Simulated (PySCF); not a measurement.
# CH₇NSSi: core binding energies at several levels of theory, part 2 of 4

PySCF 2.14.0. Atoms count from 0. Earlier steps stand in the parts before.

**5. Core holes by ΔSCF: PBE0, X2C**

The job: settings as JSON, then the geometry in Å.

```
{"job": {"kind": "xps", "xc": "PBE0"}, "charge": 0, "multiplicity": 1}
C     -2.141212    -0.205876    -0.026211
S     -0.771343     0.718428     0.739217
Si     0.901858    -0.242613    -0.216467
N      2.354509     0.665751    -0.051785
H     -2.042710    -0.234811    -1.121648
H     -2.205440    -1.231682     0.364038
H     -3.068870     0.324230     0.228032
H      1.171209    -1.587081     0.377030
H      0.529622    -0.397565    -1.657412
H      2.908449     0.560316     0.790406
H      2.401665     1.617016    -0.400148
```

With the program's defaults for keys left out, this is: delta-SCF UKS PBE0, pcX-2 on the ionised atom, pcseg-1 elsewhere, spin-free X2C.

The log of the run:

```text
ground state, core basis on atom 0 (C), 130 functions
  cycle   1  E = -785.92324976  |g| = 3.82e-01
  cycle   2  E = -785.90809070  |g| = 4.67e-01
  cycle   3  E = -785.95895452  |g| = 5.02e-02
  cycle   4  E = -785.95949888  |g| = 1.87e-02
  cycle   5  E = -785.95959799  |g| = 4.12e-03
  cycle   6  E = -785.95960377  |g| = 9.97e-04
  cycle   7  E = -785.95960454  |g| = 3.15e-04
  E(ground) = -785.95969800 Eh
hole in C 1s of atom 0
  cycle   1  E = -774.70884133  |g| = 1.51e+00
  cycle   2  E = -773.84233578  |g| = 1.89e+00
  cycle   3  E = -775.16755172  |g| = 4.58e-01
  cycle   4  E = -775.23602075  |g| = 2.78e-01
  cycle   5  E = -775.27067772  |g| = 5.85e-02
  cycle   6  E = -775.27225198  |g| = 1.10e-02
  cycle   7  E = -775.27233600  |g| = 2.84e-03
  cycle   8  E = -775.27234607  |g| = 1.25e-03
  cycle   9  E = -775.27234792  |g| = 5.14e-04
  cycle  10  E = -775.27234773  |g| = 1.59e-04
  E(ion) = -775.27241012 Eh   <S^2> = 0.7663   hole on atom = 1.000   binding energy = 290.816 eV
ground state, core basis on atom 1 (S), 141 functions
  cycle   1  E = -786.09540660  |g| = 2.77e-01
  cycle   2  E = -786.09549195  |g| = 2.98e-02
  cycle   3  E = -786.09549010  |g| = 2.19e-02
  cycle   4  E = -786.09557963  |g| = 5.10e-03
  cycle   5  E = -786.09558760  |g| = 8.16e-04
  cycle   6  E = -786.09558694  |g| = 6.11e-05
  E(ground) = -786.09593027 Eh
hole in S 1s of atom 1
  cycle   1  E = -693.98057352  |g| = 5.13e+00
  cycle   2  E = -694.42057460  |g| = 2.06e+00
  cycle   3  E = -694.91400153  |g| = 7.58e-01
  cycle   4  E = -695.15391311  |g| = 2.72e-01
  cycle   5  E = -695.18675666  |g| = 9.96e-02
  cycle   6  E = -695.19104472  |g| = 1.52e-02
  cycle   7  E = -695.19112983  |g| = 8.53e-03
  cycle   8  E = -695.19116648  |g| = 7.76e-04
  cycle   9  E = -695.19116633  |g| = 2.90e-04
  E(ion) = -695.19147227 Eh   <S^2> = 0.7516   hole on atom = 1.000   binding energy = 2473.636 eV
hole in S 2p of atom 1
  cycle   1  E = -779.47057303  |g| = 1.52e+00
  cycle   2  E = -779.48140394  |g| = 1.16e+00
  cycle   3  E = -779.87695130  |g| = 2.35e-01
  cycle   4  E = -779.89983632  |g| = 1.19e-01
  cycle   5  E = -779.90583202  |g| = 3.24e-02
  cycle   6  E = -779.90633659  |g| = 6.29e-03
  cycle   7  E = -779.90635699  |g| = 1.01e-03
  cycle   8  E = -779.90635707  |g| = 3.16e-04
  E(ion) = -779.90665050 Eh   <S^2> = 0.7522   hole on atom = 1.001   binding energy = 168.419 eV
  2p3/2 = 168.115 eV   2p1/2 = 169.341 eV
ground state, core basis on atom 2 (Si), 141 functions
  cycle   1  E = -786.03084806  |g| = 2.10e-01
  cycle   2  E = -786.03091713  |g| = 3.37e-02
  cycle   3  E = -786.03092280  |g| = 2.67e-02
  cycle   4  E = -786.03109231  |g| = 4.80e-03
  cycle   5  E = -786.03109712  |g| = 7.90e-04
  cycle   6  E = -786.03109847  |g| = 9.01e-05
  E(ground) = -786.03097690 Eh
hole in Si 1s of atom 2
  cycle   1  E = -717.15500561  |g| = 4.39e+00
  cycle   2  E = -717.39246853  |g| = 1.99e+00
  cycle   3  E = -717.90982863  |g| = 7.27e-01
  cycle   4  E = -718.19173841  |g| = 2.56e-01
  cycle   5  E = -718.23163648  |g| = 4.81e-02
  cycle   6  E = -718.23275267  |g| = 1.51e-02
  cycle   7  E = -718.23285309  |g| = 5.27e-03
  cycle   8  E = -718.23286755  |g| = 1.24e-03
  cycle   9  E = -718.23286803  |g| = 2.77e-04
  E(ion) = -718.23276002 Eh   <S^2> = 0.7519   hole on atom = 1.000   binding energy = 1844.883 eV
hole in Si 2p of atom 2
  cycle   1  E = -781.76825190  |g| = 1.23e+00
  cycle   2  E = -781.67733185  |g| = 1.05e+00
  cycle   3  E = -782.05032184  |g| = 2.73e-01
  cycle   4  E = -782.09569005  |g| = 6.71e-02
  cycle   5  E = -782.09815108  |g| = 2.11e-02
  cycle   6  E = -782.09837890  |g| = 4.68e-03
  cycle   7  E = -782.09838885  |g| = 1.60e-03
  cycle   8  E = -782.09839037  |g| = 4.83e-04
  E(ion) = -782.09826062 Eh   <S^2> = 0.7532   hole on atom = 1.002   binding energy = 107.015 eV
  2p3/2 = 106.787 eV   2p1/2 = 107.404 eV
ground state, core basis on atom 3 (N), 130 functions
  cycle   1  E = -785.97293136  |g| = 7.27e-02
  cycle   2  E = -785.97293158  |g| = 1.56e-02
  cycle   3  E = -785.97290427  |g| = 1.96e-02
  cycle   4  E = -785.97298694  |g| = 1.46e-03
  cycle   5  E = -785.97298857  |g| = 2.00e-04
  E(ground) = -785.97322348 Eh
hole in N 1s of atom 3
  cycle   1  E = -770.42089946  |g| = 1.87e+00
  cycle   2  E = -770.06913115  |g| = 1.86e+00
  cycle   3  E = -771.08262740  |g| = 2.85e-01
  cycle   4  E = -771.10816328  |g| = 1.05e-01
  cycle   5  E = -771.11479654  |g| = 2.50e-02
  cycle   6  E = -771.11515345  |g| = 4.73e-03
  cycle   7  E = -771.11516733  |g| = 2.25e-03
  cycle   8  E = -771.11517085  |g| = 8.25e-04
  cycle   9  E = -771.11517016  |g| = 3.11e-04
  E(ion) = -771.11532773 Eh   <S^2> = 0.7602   hole on atom = 1.000   binding energy = 404.304 eV
```

Run time: 25 s. Hardware: 1 thread of Arm Neoverse V2, shared host; peak memory 0.53 GiB.

Binding energies by hole, beside the orbital energy of the ground state; the difference holds orbital relaxation and, for a density functional, its self-interaction error:

| hole | stands for | environment | ΔSCF (eV; 2p as the shell's mean) | −ε (eV) | ⟨S²⟩ |
| --- | --- | --- | --- | --- | --- |
| C1s on C0 | C0 | methyl carbon bonded to S | 290.82 | 279.2 | 0.766 |
| S1s on S1 | S1 | sulfur bonded to C, Si | 2473.64 | 2429.3 | 0.752 |
| S2p on S1 | S1 | sulfur bonded to C, Si | 168.52 | 161.0 | 0.752 |
| Si1s on Si2 | Si2 | silicon bonded to N, S, 2 H | 1844.88 | 1807.2 | 0.752 |
| Si2p on Si2 | Si2 | silicon bonded to N, S, 2 H | 106.99 | 100.0 | 0.753 |
| N1s on N3 | N3 | nitrogen bonded to Si, 2 H | 404.30 | 391.3 | 0.760 |

With the spin-orbit splitting: S1 2p3/2 168.12, 2p1/2 169.34 eV; Si2 2p3/2 106.79, 2p1/2 107.40 eV. The table gives each 2p level as the mean over the whole 2p shell (two parts 2p3/2, one part 2p1/2), which differs a little from the single hole in the log.

**6. Core holes by ΔSCF: PBE, X2C**

The job, as its differences from that of step 5:

```diff
@@ -1,2 +1,2 @@
-{"job": {"kind": "xps", "xc": "PBE0"}, "charge": 0, "multiplicity": 1}
+{"job": {"kind": "xps", "xc": "PBE"}, "charge": 0, "multiplicity": 1}
 C     -2.141212    -0.205876    -0.026211
```

With the program's defaults for keys left out, this is: delta-SCF UKS PBE, pcX-2 on the ionised atom, pcseg-1 elsewhere, spin-free X2C.

The log of the run:

```text
ground state, core basis on atom 0 (C), 130 functions
  cycle   1  E = -785.82381521  |g| = 5.17e-01
  cycle   2  E = -785.69243649  |g| = 9.01e-01
  cycle   3  E = -785.88708154  |g| = 1.03e-01
  cycle   4  E = -785.88977768  |g| = 3.96e-02
  cycle   5  E = -785.89018117  |g| = 1.18e-02
  cycle   6  E = -785.89022060  |g| = 3.65e-03
  cycle   7  E = -785.89022515  |g| = 7.58e-04
  cycle   8  E = -785.89022516  |g| = 2.84e-04
  E(ground) = -785.89035457 Eh
hole in C 1s of atom 0
  cycle   1  E = -774.65397270  |g| = 1.52e+00
  cycle   2  E = -772.02691575  |g| = 2.50e+00
  cycle   3  E = -774.74898769  |g| = 9.28e-01
  cycle   4  E = -775.15786303  |g| = 3.71e-01
  cycle   5  E = -775.21011708  |g| = 1.35e-01
  cycle   6  E = -775.21775523  |g| = 3.98e-02
  cycle   7  E = -775.21867772  |g| = 6.98e-03
  cycle   8  E = -775.21870863  |g| = 2.26e-03
  cycle   9  E = -775.21871358  |g| = 7.02e-04
  cycle  10  E = -775.21871321  |g| = 2.65e-04
  E(ion) = -775.21879256 Eh   <S^2> = 0.7631   hole on atom = 1.000   binding energy = 290.388 eV
ground state, core basis on atom 1 (S), 141 functions
  cycle   1  E = -786.02676260  |g| = 3.54e-01
  cycle   2  E = -786.02681441  |g| = 4.61e-02
  cycle   3  E = -786.02667245  |g| = 4.21e-02
  cycle   4  E = -786.02699341  |g| = 1.24e-02
  cycle   5  E = -786.02703317  |g| = 3.17e-03
  cycle   6  E = -786.02703561  |g| = 3.95e-04
  E(ground) = -786.02746847 Eh
hole in S 1s of atom 1
  cycle   1  E = -693.95356480  |g| = 5.17e+00
  cycle   2  E = -691.98315150  |g| = 2.84e+00
  cycle   3  E = -681.33330245  |g| = 3.94e+00
  cycle   4  E = -694.90004041  |g| = 7.40e-01
  cycle   5  E = -695.14470758  |g| = 2.01e-01
  cycle   6  E = -695.15541246  |g| = 1.86e-01
  cycle   7  E = -695.17138778  |g| = 4.53e-02
  cycle   8  E = -695.17263202  |g| = 4.45e-03
  cycle   9  E = -695.17264157  |g| = 2.18e-03
  cycle  10  E = -695.17264430  |g| = 8.76e-04
  cycle  11  E = -695.17264420  |g| = 1.77e-04
  E(ion) = -695.17302759 Eh   <S^2> = 0.7512   hole on atom = 1.000   binding energy = 2472.275 eV
hole in S 2p of atom 1
  cycle   1  E = -779.41504900  |g| = 1.53e+00
  cycle   2  E = -777.28823782  |g| = 1.98e+00
  cycle   3  E = -779.06779448  |g| = 1.21e+00
  cycle   4  E = -779.80334939  |g| = 2.61e-01
  cycle   5  E = -779.84082874  |g| = 1.49e-01
  cycle   6  E = -779.85194048  |g| = 5.44e-02
  cycle   7  E = -779.85336445  |g| = 1.80e-02
  cycle   8  E = -779.85352630  |g| = 1.89e-03
  cycle   9  E = -779.85352752  |g| = 4.67e-04
  E(ion) = -779.85389020 Eh   <S^2> = 0.7513   hole on atom = 1.001   binding energy = 167.992 eV
  2p3/2 = 167.710 eV   2p1/2 = 168.951 eV
ground state, core basis on atom 2 (Si), 141 functions
  cycle   1  E = -785.96187817  |g| = 2.69e-01
  cycle   2  E = -785.96178157  |g| = 5.34e-02
  cycle   3  E = -785.96143782  |g| = 5.54e-02
  cycle   4  E = -785.96215699  |g| = 1.43e-02
  cycle   5  E = -785.96221298  |g| = 2.55e-03
  cycle   6  E = -785.96221792  |g| = 5.05e-04
  cycle   7  E = -785.96221659  |g| = 1.40e-04
  E(ground) = -785.96208299 Eh
hole in Si 1s of atom 2
  cycle   1  E = -717.12145398  |g| = 4.42e+00
  cycle   2  E = -716.40459852  |g| = 2.60e+00
  cycle   3  E = -717.19343468  |g| = 1.19e+00
  cycle   4  E = -718.05336134  |g| = 4.91e-01
  cycle   5  E = -718.19731550  |g| = 1.42e-01
  cycle   6  E = -718.20744572  |g| = 5.17e-02
  cycle   7  E = -718.20884851  |g| = 1.53e-02
  cycle   8  E = -718.20895770  |g| = 6.70e-03
  cycle   9  E = -718.20898176  |g| = 1.41e-03
  cycle  10  E = -718.20898315  |g| = 3.21e-04
  E(ion) = -718.20886024 Eh   <S^2> = 0.7514   hole on atom = 1.000   binding energy = 1843.659 eV
hole in Si 2p of atom 2
  cycle   1  E = -781.71024580  |g| = 1.24e+00
  cycle   2  E = -781.07652438  |g| = 1.51e+00
  cycle   3  E = -781.89012863  |g| = 4.66e-01
  cycle   4  E = -782.02954646  |g| = 1.48e-01
  cycle   5  E = -782.04222673  |g| = 5.18e-02
  cycle   6  E = -782.04386704  |g| = 9.81e-03
  cycle   7  E = -782.04391809  |g| = 5.33e-03
  cycle   8  E = -782.04392937  |g| = 1.73e-03
  cycle   9  E = -782.04393139  |g| = 2.96e-04
  E(ion) = -782.04378180 Eh   <S^2> = 0.7520   hole on atom = 1.002   binding energy = 106.622 eV
  2p3/2 = 106.388 eV   2p1/2 = 107.012 eV
ground state, core basis on atom 3 (N), 130 functions
  cycle   1  E = -785.90344385  |g| = 9.12e-02
  cycle   2  E = -785.90334969  |g| = 2.72e-02
  cycle   3  E = -785.90312200  |g| = 4.14e-02
  cycle   4  E = -785.90354297  |g| = 5.55e-03
  cycle   5  E = -785.90354818  |g| = 8.55e-04
  cycle   6  E = -785.90355127  |g| = 2.14e-04
  E(ground) = -785.90388466 Eh
hole in N 1s of atom 3
  cycle   1  E = -770.36173716  |g| = 1.88e+00
  cycle   2  E = -767.89857824  |g| = 2.60e+00
  cycle   3  E = -770.73851458  |g| = 7.10e-01
  cycle   4  E = -770.96132885  |g| = 3.79e-01
  cycle   5  E = -771.04558093  |g| = 1.43e-01
  cycle   6  E = -771.05711798  |g| = 3.35e-02
  cycle   7  E = -771.05788761  |g| = 1.22e-02
  cycle   8  E = -771.05797195  |g| = 4.82e-03
  cycle   9  E = -771.05798490  |g| = 1.09e-03
  cycle  10  E = -771.05798619  |g| = 1.58e-04
  E(ion) = -771.05820312 Eh   <S^2> = 0.7583   hole on atom = 1.000   binding energy = 403.972 eV
```

It took 15 s on 1 thread of Arm Neoverse V2, shared host; peak memory 0.53 GiB.

The holes in one table. −ε is the ground-state orbital energy:

| hole | stands for | environment | ΔSCF (eV; 2p as the shell's mean) | −ε (eV) | ⟨S²⟩ |
| --- | --- | --- | --- | --- | --- |
| C1s on C0 | C0 | methyl carbon bonded to S | 290.39 | 269.9 | 0.763 |
| S1s on S1 | S1 | sulfur bonded to C, Si | 2472.28 | 2402.4 | 0.751 |
| S2p on S1 | S1 | sulfur bonded to C, Si | 168.12 | 154.2 | 0.751 |
| Si1s on Si2 | Si2 | silicon bonded to N, S, 2 H | 1843.66 | 1783.9 | 0.751 |
| Si2p on Si2 | Si2 | silicon bonded to N, S, 2 H | 106.60 | 94.4 | 0.752 |
| N1s on N3 | N3 | nitrogen bonded to Si, 2 H | 403.97 | 380.5 | 0.758 |

With the spin-orbit splitting: S1 2p3/2 167.71, 2p1/2 168.95 eV; Si2 2p3/2 106.39, 2p1/2 107.01 eV. The table gives each 2p level as the mean over the whole 2p shell (two parts 2p3/2, one part 2p1/2), which differs a little from the single hole in the log.

**7. X-ray photoelectron lines: HF, X2C**

The job, as its differences from that of step 6:

```diff
@@ -1,2 +1,2 @@
-{"job": {"kind": "xps", "xc": "PBE"}, "charge": 0, "multiplicity": 1}
+{"job": {"kind": "xps", "xc": "HF"}, "charge": 0, "multiplicity": 1}
 C     -2.141212    -0.205876    -0.026211
```

With the program's defaults for keys left out, this is: delta-SCF UKS HF, pcX-2 on the ionised atom, pcseg-1 elsewhere, spin-free X2C.

The log of the run:

```text
ground state, core basis on atom 0 (C), 130 functions
  cycle   1  E = -784.36005340  |g| = 3.80e-01
  cycle   2  E = -784.40851600  |g| = 1.49e-01
  cycle   3  E = -784.41487209  |g| = 4.46e-02
  cycle   4  E = -784.41569602  |g| = 9.39e-03
  cycle   5  E = -784.41573545  |g| = 3.05e-03
  cycle   6  E = -784.41574100  |g| = 9.39e-04
  cycle   7  E = -784.41574164  |g| = 3.13e-04
  E(ground) = -784.41574164 Eh
hole in C 1s of atom 0
  cycle   1  E = -773.14952220  |g| = 1.49e+00
  cycle   2  E = -773.47168595  |g| = 8.32e-01
  cycle   3  E = -773.70633169  |g| = 1.17e-01
  cycle   4  E = -773.71288758  |g| = 2.50e-02
  cycle   5  E = -773.71367621  |g| = 1.59e-02
  cycle   6  E = -773.71424100  |g| = 9.12e-03
  cycle   7  E = -773.71446663  |g| = 4.22e-03
  cycle   8  E = -773.71451792  |g| = 1.62e-03
  cycle   9  E = -773.71452574  |g| = 7.35e-04
  cycle  10  E = -773.71452751  |g| = 3.78e-04
  E(ion) = -773.71452751 Eh   <S^2> = 0.8009   hole on atom = 1.000   binding energy = 291.195 eV
ground state, core basis on atom 1 (S), 141 functions
  cycle   1  E = -784.55232828  |g| = 9.87e-02
  cycle   2  E = -784.55253323  |g| = 9.22e-03
  cycle   3  E = -784.55254545  |g| = 2.89e-03
  cycle   4  E = -784.55254767  |g| = 8.99e-04
  cycle   5  E = -784.55254810  |g| = 2.91e-04
  E(ground) = -784.55254810 Eh
hole in S 1s of atom 1
  cycle   1  E = -692.33129278  |g| = 5.05e+00
  cycle   2  E = -693.36686129  |g| = 1.15e+00
  cycle   3  E = -693.51088978  |g| = 1.34e-01
  cycle   4  E = -693.51609387  |g| = 2.85e-02
  cycle   5  E = -693.51643612  |g| = 6.40e-03
  cycle   6  E = -693.51646730  |g| = 2.73e-03
  cycle   7  E = -693.51647770  |g| = 1.37e-03
  cycle   8  E = -693.51648199  |g| = 7.15e-04
  cycle   9  E = -693.51648321  |g| = 3.31e-04
  E(ion) = -693.51648321 Eh   <S^2> = 0.7540   hole on atom = 1.000   binding energy = 2477.218 eV
hole in S 2p of atom 1
  cycle   1  E = -777.93649999  |g| = 1.49e+00
  cycle   2  E = -778.30094342  |g| = 5.51e-01
  cycle   3  E = -778.36325362  |g| = 3.59e-02
  cycle   4  E = -778.36409691  |g| = 1.73e-02
  cycle   5  E = -778.36432318  |g| = 7.88e-03
  cycle   6  E = -778.36443198  |g| = 4.46e-03
  cycle   7  E = -778.36448351  |g| = 2.05e-03
  cycle   8  E = -778.36449594  |g| = 8.71e-04
  cycle   9  E = -778.36449758  |g| = 3.44e-04
  E(ion) = -778.36449758 Eh   <S^2> = 0.7658   hole on atom = 1.001   binding energy = 168.385 eV
  2p3/2 = 167.974 eV   2p1/2 = 169.158 eV
ground state, core basis on atom 2 (Si), 141 functions
  cycle   1  E = -784.48890380  |g| = 7.55e-02
  cycle   2  E = -784.48920765  |g| = 9.10e-03
  cycle   3  E = -784.48922721  |g| = 2.90e-03
  cycle   4  E = -784.48923008  |g| = 8.75e-04
  cycle   5  E = -784.48923061  |g| = 2.82e-04
  E(ground) = -784.48923061 Eh
hole in Si 1s of atom 2
  cycle   1  E = -715.52232504  |g| = 4.32e+00
  cycle   2  E = -716.43970139  |g| = 1.03e+00
  cycle   3  E = -716.56437901  |g| = 1.30e-01
  cycle   4  E = -716.57134476  |g| = 3.74e-02
  cycle   5  E = -716.57214930  |g| = 7.41e-03
  cycle   6  E = -716.57222334  |g| = 3.57e-03
  cycle   7  E = -716.57224504  |g| = 1.77e-03
  cycle   8  E = -716.57225322  |g| = 8.01e-04
  cycle   9  E = -716.57225496  |g| = 4.35e-04
  E(ion) = -716.57225496 Eh   <S^2> = 0.7547   hole on atom = 1.000   binding energy = 1848.115 eV
hole in Si 2p of atom 2
  cycle   1  E = -780.23768250  |g| = 1.21e+00
  cycle   2  E = -780.50800964  |g| = 4.38e-01
  cycle   3  E = -780.55680390  |g| = 5.18e-02
  cycle   4  E = -780.55833802  |g| = 1.84e-02
  cycle   5  E = -780.55863355  |g| = 6.73e-03
  cycle   6  E = -780.55871705  |g| = 3.73e-03
  cycle   7  E = -780.55874945  |g| = 1.84e-03
  cycle   8  E = -780.55876013  |g| = 8.97e-04
  cycle   9  E = -780.55876278  |g| = 4.41e-04
  E(ion) = -780.55876278 Eh   <S^2> = 0.7602   hole on atom = 1.002   binding energy = 106.953 eV
  2p3/2 = 106.749 eV   2p1/2 = 107.344 eV
ground state, core basis on atom 3 (N), 130 functions
  cycle   1  E = -784.42943322  |g| = 2.99e-02
  cycle   2  E = -784.42952787  |g| = 4.58e-03
  cycle   3  E = -784.42953331  |g| = 2.25e-03
  cycle   4  E = -784.42953450  |g| = 4.40e-04
  E(ground) = -784.42953450 Eh
hole in N 1s of atom 3
  cycle   1  E = -768.87475472  |g| = 1.84e+00
  cycle   2  E = -769.30734005  |g| = 9.86e-01
  cycle   3  E = -769.56085381  |g| = 1.02e-01
  cycle   4  E = -769.56450210  |g| = 2.06e-02
  cycle   5  E = -769.56499879  |g| = 1.10e-02
  cycle   6  E = -769.56518043  |g| = 4.40e-03
  cycle   7  E = -769.56520935  |g| = 1.53e-03
  cycle   8  E = -769.56521276  |g| = 4.56e-04
  E(ion) = -769.56521276 Eh   <S^2> = 0.7747   hole on atom = 1.000   binding energy = 404.479 eV
```

It took 16 s on 1 thread of Arm Neoverse V2, shared host; peak memory 0.53 GiB.

Binding energies by hole, beside the orbital energy of the ground state; the difference holds orbital relaxation and, for a density functional, its self-interaction error:

| hole | stands for | environment | ΔSCF (eV; 2p as the shell's mean) | −ε (eV) | ⟨S²⟩ |
| --- | --- | --- | --- | --- | --- |
| C1s on C0 | C0 | methyl carbon bonded to S | 291.19 | 306.6 | 0.801 |
| S1s on S1 | S1 | sulfur bonded to C, Si | 2477.22 | 2509.5 | 0.754 |
| S2p on S1 | S1 | sulfur bonded to C, Si | 168.37 | 180.0 | 0.766 |
| Si1s on Si2 | Si2 | silicon bonded to N, S, 2 H | 1848.12 | 1876.7 | 0.755 |
| Si2p on Si2 | Si2 | silicon bonded to N, S, 2 H | 106.95 | 115.7 | 0.760 |
| N1s on N3 | N3 | nitrogen bonded to Si, 2 H | 404.48 | 423.3 | 0.775 |

With the spin-orbit splitting: S1 2p3/2 167.97, 2p1/2 169.16 eV; Si2 2p3/2 106.75, 2p1/2 107.34 eV. The table gives each 2p level as the mean over the whole 2p shell (two parts 2p3/2, one part 2p1/2), which differs a little from the single hole in the log.

(Part 2 of 4 ends here.)
